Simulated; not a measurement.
# FeB4: one candidate of a structure search, part 2 of 3

Where does this trial cell of FeB4 go when cell and atoms are let free?

DFT PBE, scalar-relativistic, plane waves, PAW. The steps go on from the part before.

## Step 4: Relaxation on the finer mesh

The end of the coarse run is made exact in the group found at a tolerance of 0.06 Å and reduced to its primitive cell.

File input.yaml:

```yaml
crystal:
  lattice:
    - [2.8752149525, 0.0, 0.0]
    - [-1.4376074762, 2.4900091902, 0.0]
    - [0.0, 0.0, 5.6795261474]
  atoms:
    - { symbol: Fe, position: [0.0, 0.0, 0.0], spin: 1.35 }
    - { symbol: B, position: [0.3333333333, 0.6666666667, 0.2315963891] }
    - { symbol: B, position: [0.6666666667, 0.3333333333, 0.7684036109] }
    - { symbol: B, position: [0.0, 0.0, 0.3531676139] }
    - { symbol: B, position: [0.0, 0.0, 0.6468323861] }
basis:
  ecutwfc: 420
kpoints:
  mp_grid: { grid: [18, 18, 8] }
hamiltonian:
  xc: pbe
scf:
  occupations: { method: gaussian, width: 0.1 }
output:
  forces: true
  stress: true
  eigenvalues: true
  populations: true
magnetization:
  spin_polarized: true
relax:
  adjacent_minimum: "off"
  f_tol: 0.01
  max_steps: 80
  cell: { stress_tol: 0.05 }
```

The run is started by

```bash
$ dft run input.yaml --threads 1 --pin off --max-ram 2560MiB --backend cpu --events-out ev --progress --plain --runs-dir out
```

Output:

```text
Warning: RAYON_NUM_THREADS=1 ignored (pool sized by the plan → 1); use --threads N
Engine: dft, aarch64-unknown-linux-gnu
Pseudopotentials: kind: paw
Pseudopotential: Fe, paw, valence charge 16, recommended cutoff 420 eV (normal), Fe.paw
Pseudopotential: B, paw, valence charge 3, recommended cutoff 420 eV (normal), B.paw
Functional definition: PBE
  parameter kappa = 0.804
  parameter beta = 0.06672455060314922
  exchange = pbe_x(kappa = kappa, mu = beta*pi^2/3)
  correlation = pbe_c(beta = beta)
Crystal: 5 atoms, lattice volume = 40.661 Å³
Basis set: ecut = 420 eV, 799 PW (Γ), exchange–correlation on 40×40×80 points (8 copies of the dense FFT grid, shifted against one another)
Bands: 20, of which v1, the nominal top of the filled ones, is band 14 counted from 1 (13 counted from 0)
Symmetry: 12 space group operations
Space group: P-3m1 (ITA 164), of the structure as read, at distance tolerance 3.4e-5 Å
Magnetic group: BNS 164.85 (UNI 1315), of the structure as read, at distance tolerance 3.4e-5 Å
k-points: 266 of 2592
Non-local potential: Fe, projectors of the file, l = 0: 3, l = 1: 2, l = 2: 3, l = 3: 1
Non-local potential: B, projectors of the file, l = 0: 2, l = 1: 2, l = 2: 1
PAW form: soft (Blöchl's): semilocal exchange-correlation on the pseudo side does not see the compensation charge
PAW one-centre angular grid: Fe, 590 points (default); XC on 64 Gauss nodes
PAW one-centre angular grid: B, 110 points (default); XC on 64 Gauss nodes
Initial density: superposition of atomic densities (chi_scale 0.1, normalization cell)
Starting moments: Σ|m| = 1.35 μB on 1 of 5 sites
Initial wavefunctions: pseudopotential atomic-orbital guess
Functional: x = pbe(κ = 0.804, μ = 0.2195149727645171), c = pbe(β = 0.06672455060314922)
SCF iter   1: F=—  HF=-5105.653987 eV  |F-HF|=—  |Δ(HF+E_count)|=         —  Δρ=9.56e-2 (↑9.14e-2 ↓9.56e-2)  dr2=1.44e1  dr2_m=1.11e-1  M=1.287 μB ∫|m|=1.423 μB  β_m=0.30  ethr=3.10e-3  ⟨swp⟩=5.7  Hψ=45557  notcnv=0
Mixer restart at iter 1: flushing history
preconditioner: auto → Kerker (q_TF=auto, 2.564 Å⁻¹)  [metal: Δε(μ)=0.004 eV  Ē_g=9.126 eV  σ=0.100 eV  W_gap=0.02  n_scr=10 (ndim 8)  ℏωp=26.0 eV  f_vac=0.000  D(μ)=2.76/eV (n_scr^D=36)]
spin=Collinear: Kerker preconditioning applied to the charge; magnetization (m = ρ↑ − ρ↓) channel mixes plain (no charge-response kernel on spin).
SCF iter   2: F=—  HF=-5101.958687 eV  |F-HF|=—  |Δ(HF+E_count)|=    3.70e0  Δρ=5.58e-2 (↑3.79e-2 ↓5.58e-2)  dr2=4.24e0  dr2_m=1.53e-1  M=1.442 μB ∫|m|=1.578 μB  β_m=0.43  ethr=3.10e-3  ⟨swp⟩=2.9  Hψ=26250  notcnv=0  defer=735
SCF iter   3: F=—  HF=-5100.833668 eV  |F-HF|=—  |Δ(HF+E_count)|=    1.13e0  Δρ=2.75e-2 (↑2.75e-2 ↓1.86e-2)  dr2=3.52e-1  dr2_m=1.16e-1  M=1.609 μB ∫|m|=1.767 μB  β_m=0.67  ethr=3.10e-3  ⟨swp⟩=2.4  Hψ=21042  notcnv=0  defer=716
SCF iter   4: F=—  HF=-5102.025590 eV  |F-HF|=—  |Δ(HF+E_count)|=    1.19e0  Δρ=2.52e-2 (↑2.52e-2 ↓1.05e-2)  dr2=6.11e-1  dr2_m=2.28e-2  M=1.691 μB ∫|m|=1.890 μB  β_m=0.83  ethr=1.26e-3  ⟨swp⟩=2.2  Hψ=21878  notcnv=0  defer=711
SCF iter   5: F=—  HF=-5102.628139 eV  |F-HF|=—  |Δ(HF+E_count)|=   6.03e-1  Δρ=7.73e-3 (↑7.44e-3 ↓7.73e-3)  dr2=2.27e-1  dr2_m=1.92e-4  M=1.623 μB ∫|m|=1.850 μB  β_m=0.92  ethr=1.26e-3  ⟨swp⟩=3.0  Hψ=21360  notcnv=0  defer=710
SCF iter   6: F=—  HF=-5102.709688 eV  |F-HF|=—  |Δ(HF+E_count)|=         —  Δρ=7.30e-3 (↑2.47e-3 ↓7.30e-3)  dr2=7.17e-2  dr2_m=2.48e-3  M=1.520 μB ∫|m|=1.746 μB  β_m=0.92  ethr=8.11e-4  ⟨swp⟩=2.3  Hψ=18392  notcnv=0  defer=721
Mixer restart at iter 6: flushing history
SCF iter   7: F=—  HF=-5102.742148 eV  |F-HF|=—  |Δ(HF+E_count)|=   3.25e-2  Δρ=7.29e-3 (↑7.29e-3 ↓5.60e-3)  dr2=2.58e-2  dr2_m=1.31e-2  M=1.440 μB ∫|m|=1.661 μB  β_m=0.90  ethr=2.56e-4  ⟨swp⟩=2.5  Hψ=19956  notcnv=0  defer=722
SCF iter   8: F=—  HF=-5102.738488 eV  |F-HF|=—  |Δ(HF+E_count)|=   3.66e-3  Δρ=4.74e-3 (↑1.32e-3 ↓4.74e-3)  dr2=2.80e-2  dr2_m=1.29e-3  M=1.425 μB ∫|m|=1.644 μB  β_m=0.30  ethr=9.21e-5  ⟨swp⟩=2.1  Hψ=21435  notcnv=0  defer=724
SCF iter   9: F=—  HF=-5102.736053 eV  |F-HF|=—  |Δ(HF+E_count)|=   2.43e-3  Δρ=3.48e-3 (↑3.48e-3 ↓2.28e-3)  dr2=4.72e-3  dr2_m=2.63e-3  M=1.371 μB ∫|m|=1.586 μB  β_m=0.84  ethr=9.21e-5  ⟨swp⟩=2.5  Hψ=18554  notcnv=0  defer=725
SCF iter  10: F=—  HF=-5102.735273 eV  |F-HF|=—  |Δ(HF+E_count)|=   7.80e-4  Δρ=6.20e-4 (↑3.73e-4 ↓6.20e-4)  dr2=1.57e-4  dr2_m=7.04e-5  M=1.370 μB ∫|m|=1.584 μB  β_m=0.89  ethr=1.68e-5  ⟨swp⟩=2.2  Hψ=18631  notcnv=0  defer=718
SCF iter  11: F=—  HF=-5102.735236 eV  |F-HF|=—  |Δ(HF+E_count)|=   3.76e-5  Δρ=2.19e-4 (↑2.19e-4 ↓1.89e-4)  dr2=4.07e-5  dr2_m=1.04e-5  M=1.370 μB ∫|m|=1.583 μB  β_m=0.94  ethr=5.61e-7  ⟨swp⟩=2.5  Hψ=18274  notcnv=0  defer=718
SCF iter  12: F=—  HF=-5102.735298 eV  |F-HF|=—  |Δ(HF+E_count)|=   6.29e-5  Δρ=1.37e-4 (↑3.59e-5 ↓1.37e-4)  dr2=1.15e-5  dr2_m=1.13e-6  M=1.373 μB ∫|m|=1.588 μB  β_m=0.97  ethr=1.45e-7  ⟨swp⟩=2.3  Hψ=15778  notcnv=0  defer=718
SCF iter  13: F=—  HF=-5102.735306 eV  |F-HF|=—  |Δ(HF+E_count)|=   7.20e-6  Δρ=3.96e-5 (↑2.51e-5 ↓3.96e-5)  dr2=2.22e-6  dr2_m=2.74e-8  M=1.377 μB ∫|m|=1.592 μB  β_m=0.99  ethr=4.11e-8  ⟨swp⟩=2.0  Hψ=17916  notcnv=0  defer=717
SCF iter  14: F=—  HF=-5102.735308 eV  |F-HF|=—  |Δ(HF+E_count)|=   2.39e-6  Δρ=1.53e-5 (↑6.54e-6 ↓1.53e-5)  dr2=2.44e-7  dr2_m=8.75e-9  M=1.376 μB ∫|m|=1.591 μB  β_m=0.98  ethr=7.94e-9  ⟨swp⟩=2.2  Hψ=16206  notcnv=0  defer=717
SCF iter  15: F=—  HF=-5102.735308 eV  |F-HF|=—  |Δ(HF+E_count)|=   1.75e-7  Δρ=8.34e-7 (↑8.18e-7 ↓8.34e-7)  dr2=1.25e-9  dr2_m=1.75e-11  M=1.376 μB ∫|m|=1.591 μB  β_m=0.99  ethr=8.71e-10  ⟨swp⟩=2.1  Hψ=17045  notcnv=0  defer=717
SCF iter  16: F=-5102.735308 eV  HF=-5102.735308 eV  |F-HF|=1.66e-10  |Δ(HF+E_count)|=   1.38e-9  Δρ=3.73e-7 (↑2.47e-7 ↓3.73e-7)  dr2=1.84e-10  dr2_m=2.81e-12  M=1.376 μB ∫|m|=1.591 μB  ethr=4.47e-12  ⟨swp⟩=5.6  Hψ=40844  notcnv=0
SCF 1 converged in 16 iterations: F = -5102.735308 eV  dr2 = 1.84e-10
relax step   1: F+E_penalty+E_count = -5102.73530818 eV  Δ(F+E_penalty+E_count) = +0.000e0 eV  max|allowed force component| = 9.536e-2 eV/Å  Δτ_max = 0.0000 Å  P = +0.330 GPa  Ω = 40.661 Å³  (16 SCF iters, dr2 threshold 1.00e-7 eV, accepted)
[... 16 lines left out ...]
relax step   2: F+E_penalty+E_count = -5102.73635099 eV  Δ(F+E_penalty+E_count) = -1.043e-3 eV  max|allowed force component| = 5.391e-2 eV/Å  Δτ_max = 0.0009 Å  P = +0.147 GPa  Ω = 40.664 Å³  energy of the carried Pulay correction = -4.117e-6 eV  (9 SCF iters, dr2 threshold 5.00e-7 eV, accepted)
[... 12 lines left out ...]
relax step   3: F+E_penalty+E_count = -5102.73745908 eV  Δ(F+E_penalty+E_count) = -1.108e-3 eV  max|allowed force component| = 9.950e-3 eV/Å  Δτ_max = 0.0016 Å  P = +0.091 GPa  Ω = 40.587 Å³  energy of the carried Pulay correction = +1.223e-4 eV  (8 SCF iters, dr2 threshold 5.00e-7 eV, accepted)
[... 12 lines left out ...]
relax step   4: F+E_penalty+E_count = -5102.73743535 eV  Δ(F+E_penalty+E_count) = +2.372e-5 eV  max|allowed force component| = 1.070e-2 eV/Å  Δτ_max = 0.0012 Å  P = -0.040 GPa  Ω = 40.612 Å³  energy of the carried Pulay correction = +8.158e-5 eV  (8 SCF iters, dr2 threshold 5.48e-8 eV, accepted)
[... 11 lines left out ...]
relax step   5: F+E_penalty+E_count = -5102.73745405 eV  Δ(F+E_penalty+E_count) = -1.870e-5 eV  max|allowed force component| = 1.911e-3 eV/Å  Δτ_max = 0.0004 Å  P = -0.011 GPa  Ω = 40.603 Å³  energy of the carried Pulay correction = +9.577e-5 eV  (7 SCF iters, dr2 threshold 7.15e-9 eV, accepted)
[... 13 lines left out ...]
relax step   6: F+E_penalty+E_count = -5102.73741516 eV  Δ(F+E_penalty+E_count) = +3.889e-5 eV  max|allowed force component| = 1.951e-3 eV/Å  Δτ_max = 0.0000 Å  P = -0.013 GPa  Ω = 40.603 Å³  stress off target by 2.76e-2 GPa  SCF on the basis re-selected at this cell (its energy is not comparable with the rows above)  (10 SCF iters)
basis re-selected at this cell: Δ(F+E_penalty+E_count) = +3.889e-5 eV, ΔP = -0.002 GPa vs the last step (what re-selecting the basis moved, of the pressure what is left beyond the Pulay correction that the steps carried, after the strain that the cell walked since its last selection, with what the two solves' SCF thresholds leave and, on support functions, any second-order correction that the steps lacked; it is no measure of the basis error at this ecutwfc). This SCF's stress stands 2.76e-2 GPa from its target on what of the cell is left free (relax.cell.stress_tol is 5.00e-2 GPa) and its largest allowed force component is 1.95e-3 eV/Å (relax.f_tol is 1.00e-2 eV/Å): within both
SCF converged after 10 iterations
Magnetization: 1.3314 μB (14.6657 up, 13.3343 down)
Absolute magnetization: 1.5565 μB (∫|ρ↑−ρ↓|, with the PAW one-centre terms)
Spin contamination: 0.0739 ħ² per cell (⟨S²⟩ above its minimum at these occupations)
Per-site moments (μB) at R_I (Å): [(1.2756806093249904, 0.8316902045956891), (-0.01362067129602067, 0.7395493168202183), (-0.013620671296020532, 0.739549316820218), (0.003177836914948947, 0.693504477678437), (0.0031778369149489164, 0.693504477678437)]
Free energy (F): -5102.737415 eV
Harris-Foulkes:  -5102.737415 eV  (|F-HF|=0.00e0)
Internal energy: -5102.724749 eV  (E = F + TS)
E sigma→0 (E₀):  -5102.731082 eV
Entropy (-TS):   -0.012667 eV (-2.533 meV/atom)
Fermi energy:    11.434015 eV
--- Per-component energies (eV) ---
  E_band       = -266.907331
  E_kinetic    = 544.521420
  E_local      = -3512.167429  (includes V_loc(G=0)·N_el)
  E_nonlocal   = 260.945765
  E_hartree    = 1524.090395
  E_xc         = -246.597403
  E_vxc        = -304.696872  (∫ρ·V_xc dr)
  E_paw        = -1677.160047  (= ΣΔE_a)
  E_vpaw       = -303.691812  (= ΣTr[D̂ρ^β])
  E_aug_tail   = 0.000772  (compensation charges beyond the density's cutoff)
  E_ewald      = -1996.358222
  E_smearing   = -0.012667  (= −TS)
  E_closure    = 0.000000  (closes the sum)
  Σ components = -5102.737415   (vs F -5102.737415, Δ=0.00e0)
--- Forces (eV/Å), atoms counted from 1 ---
  atom   1  Fe     0.00000000     0.00000000     0.00000000
  atom   2  B     -0.00000000    -0.00000000    -0.00037518
  atom   3  B      0.00000000     0.00000000     0.00037518
  atom   4  B      0.00000000     0.00000000    -0.00195122
  atom   5  B     -0.00000000    -0.00000000     0.00195122
  max |Σ_I F_I| component: 2.78e-17 eV/Å
--- Stress (GPa, compression-positive) ---
       -0.027567       0.000000       0.000000
        0.000000      -0.027567      -0.000000
        0.000000      -0.000000       0.014979
  P = ⅓ Tr σ = -0.0134 GPa (-0.134 kbar)
--- Band table (eV; the first three rows and the last of 532) ---
  k-point 0 ↑: bands = ["-76.7405", "-42.9503", "-42.6816", "-42.6816", "-1.9829", "0.8588", "3.2754", "7.1987", "8.5078", "8.5078", "9.2963", "9.2963", "12.8056", "12.9693", "12.9693", "14.7943", "15.5700", "15.5700", "19.2669", "19.2669"]
  k-point 1 ↑: bands = ["-76.7405", "-42.9503", "-42.6816", "-42.6816", "-1.9233", "0.5969", "3.6087", "7.1488", "8.5029", "8.5029", "9.2902", "9.2902", "12.3561", "13.0567", "13.0567", "15.1698", "15.4437", "15.4437", "19.3290", "19.3290"]
  k-point 2 ↑: bands = ["-76.7405", "-42.9503", "-42.6816", "-42.6816", "-1.7464", "0.0615", "4.3454", "6.9770", "8.4909", "8.4909", "9.2761", "9.2761", "11.5621", "13.3058", "13.3058", "15.1083", "15.1083", "15.7704", "19.4746", "19.4746"]
  k-point 265 ↓: bands = ["-75.1630", "-41.6084", "-41.1164", "-41.1164", "4.1787", "4.2936", "4.5138", "4.5138", "6.0866", "6.0866", "9.2299", "9.2299", "9.4259", "11.3799", "11.3799", "11.8746", "15.0216", "15.0216", "19.3335", "19.3335"]
--- Relaxed structure (5 steps of the walk, 5 accepted, 1 SCFs on fresh bases) ---
  F+E_penalty+E_count = -5102.73741516 eV   max|allowed force component| = 1.951e-3 eV/Å   (the final SCF, on the basis selected at the relaxed cell)
  cell:  # Å, volume = 40.6031 Å³
    - [2.864554012953261, -2.8760437397030884e-11, 4.242837627402463e-19]
    - [-1.4322770064517232, 2.480776545744562, -6.2592723192585165e-34]
    - [8.38104546695555e-19, 4.838798856325071e-19, 5.713660331805614]
  atoms:
    - { symbol: Fe, position: [1.038159178488384e-34, -2.7393480755704003e-36, 7.635863586836979e-21] }
    - { symbol: B, position: [0.3333333333333333, 0.6666666666666667, 0.23173676120964753] }
    - { symbol: B, position: [0.6666666666666667, 0.3333333333333333, 0.7682632387903524] }
    - { symbol: B, position: [-4.9081025734185856e-20, -2.4540512867092886e-20, 0.3528768881454619] }
    - { symbol: B, position: [4.9081025734185856e-20, 2.4540512867092952e-20, 0.6471231118545383] }
--- Löwdin populations: 5 sites ---
  site symbol       q [e]    m [muB]
     0     Fe     15.2568     1.3529
     1      B      3.2158    -0.0298
     2      B      3.2158    -0.0298
     3      B      3.1029     0.0220
     4      B      3.1029     0.0220
  spilling = 0.003782 (of n_electrons = 28.000000)
```

Run time: 2.8 min. Hardware: 1 thread of Arm Neoverse V2, shared host; peak memory 0.6 GiB.

Step by step:

```
step  E - E(step 1) (eV/cell)  largest force component (eV/Å)  pressure (GPa)  volume (Å³)
   1                   0.0000                          0.0954            0.33        40.66
   2                  -0.0010                          0.0539            0.15        40.66
   3                  -0.0022                          0.0100            0.09        40.59
   4                  -0.0021                          0.0107           -0.04        40.61
   5                  -0.0021                          0.0019           -0.01        40.60
   6                  -0.0021                          0.0020           -0.01        40.60
```

Step 1 is the start. Step 6 repeats the geometry before it on a plane-wave basis chosen anew for that cell, so its energy need not be comparable with the rows above.

|  | before | after | change |
| --- | --- | --- | --- |
| a (Å) | 2.875 | 2.865 | -0.4 % |
| b (Å) | 2.875 | 2.865 | -0.4 % |
| c (Å) | 5.680 | 5.714 | +0.6 % |
| volume (Å³/atom) | 8.13 | 8.12 | -0.1 % |
| shortest distance (Å) | 1.668 | 1.681 | +0.8 % |
| space group (0.01 Å) | P-3m1 | P-3m1 | same |

Forces and stress were held to the start's 12 operations: a distortion of lower symmetry was not tested.

By site:

```csv
atom,moment in the atom's sphere (μB),Löwdin electrons
Fe1,1.28,15.26
B2,-0.01,3.22
B3,-0.01,3.22
B4,0.00,3.10
B5,0.00,3.10
```

(Part 2 of 3 ends here.)
